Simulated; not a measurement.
# MoBrO: the cost of one run

Computed with an electronic-structure code (DFT PBE, scalar-relativistic, plane waves, PAW, unless a step's input says otherwise).

## (1) Starting point

The structure is tetragonal, space group P4/nmm (No. 129). The conventional cell has a = 3.839 Å, b = 3.839 Å, c = 9.413 Å, α = 90.00°, β = 90.00°, γ = 90.00°. Sb (site symmetry 4mm) is surrounded by 4 O at 2.28 Å and 4 Br at 3.15 Å. Br (site symmetry 4mm) is surrounded by 4 Sb at 3.15 Å. O (site symmetry -4m2) has 4 Sb at 2.28 Å as nearest neighbours.

Structure file:

```
CELL_PARAMETERS angstrom
3.83923 0.00000 0.00000
0.00000 3.83923 0.00000
0.00000 0.00000 9.41293
ATOMIC_POSITIONS crystal
Sb 0.00000 0.50000 0.86956
Sb 0.50000 0.00000 0.13044
Br 0.50000 0.00000 0.69978
Br 0.00000 0.50000 0.30022
O 0.00000 0.00000 0.00000
O 0.50000 0.50000 0.00000
```

It goes back to an entry of the Materials Project, which need not be the stable form.

This cell was relaxed beforehand with the same method: volume 23.12 Å³/atom, gap on the mesh 1.71 eV.

## (2) Sb → Mo: the starting cell

MoBrO starts from the relaxed positions of SbBrO, with all lengths scaled by 1.030, a guess from tabulated radii. Atoms that may carry a moment start with parallel spins.

## (3) Quick check of gap, pressure and forces (MoBrO)

The input, input.yaml:

```yaml
crystal:
  lattice:
    - [3.9539787366, 0.0, 0.0]
    - [0.0, 3.9539787366, 0.0]
    - [0.0, 0.0, 9.6942767243]
  atoms:
    - { symbol: Mo, position: [0.0, 0.5, 0.8695562783], spin: 1.0 }
    - { symbol: Mo, position: [0.5, 0.0, 0.1304437217], spin: 1.0 }
    - { symbol: Br, position: [0.5, 0.0, 0.699776097] }
    - { symbol: Br, position: [0.0, 0.5, 0.300223903] }
    - { symbol: O, position: [0.0, 0.0, 0.0] }
    - { symbol: O, position: [0.5, 0.5, 0.0] }
basis:
  ecutwfc: 420
kpoints:
  mp_grid: { grid: [4, 4, 2] }
hamiltonian:
  xc: pbe
scf:
  occupations: { method: gaussian, width: 0.1 }
  lower_state_search: "off"
output:
  forces: true
  stress: true
  eigenvalues: true
  populations: true
magnetization:
  spin_polarized: true
```

**Question.** How long does this run take on 1 thread of an x86-64 CPU, shared host, and how much memory does it need?

About 11 s, with a peak of 0.49 GiB.
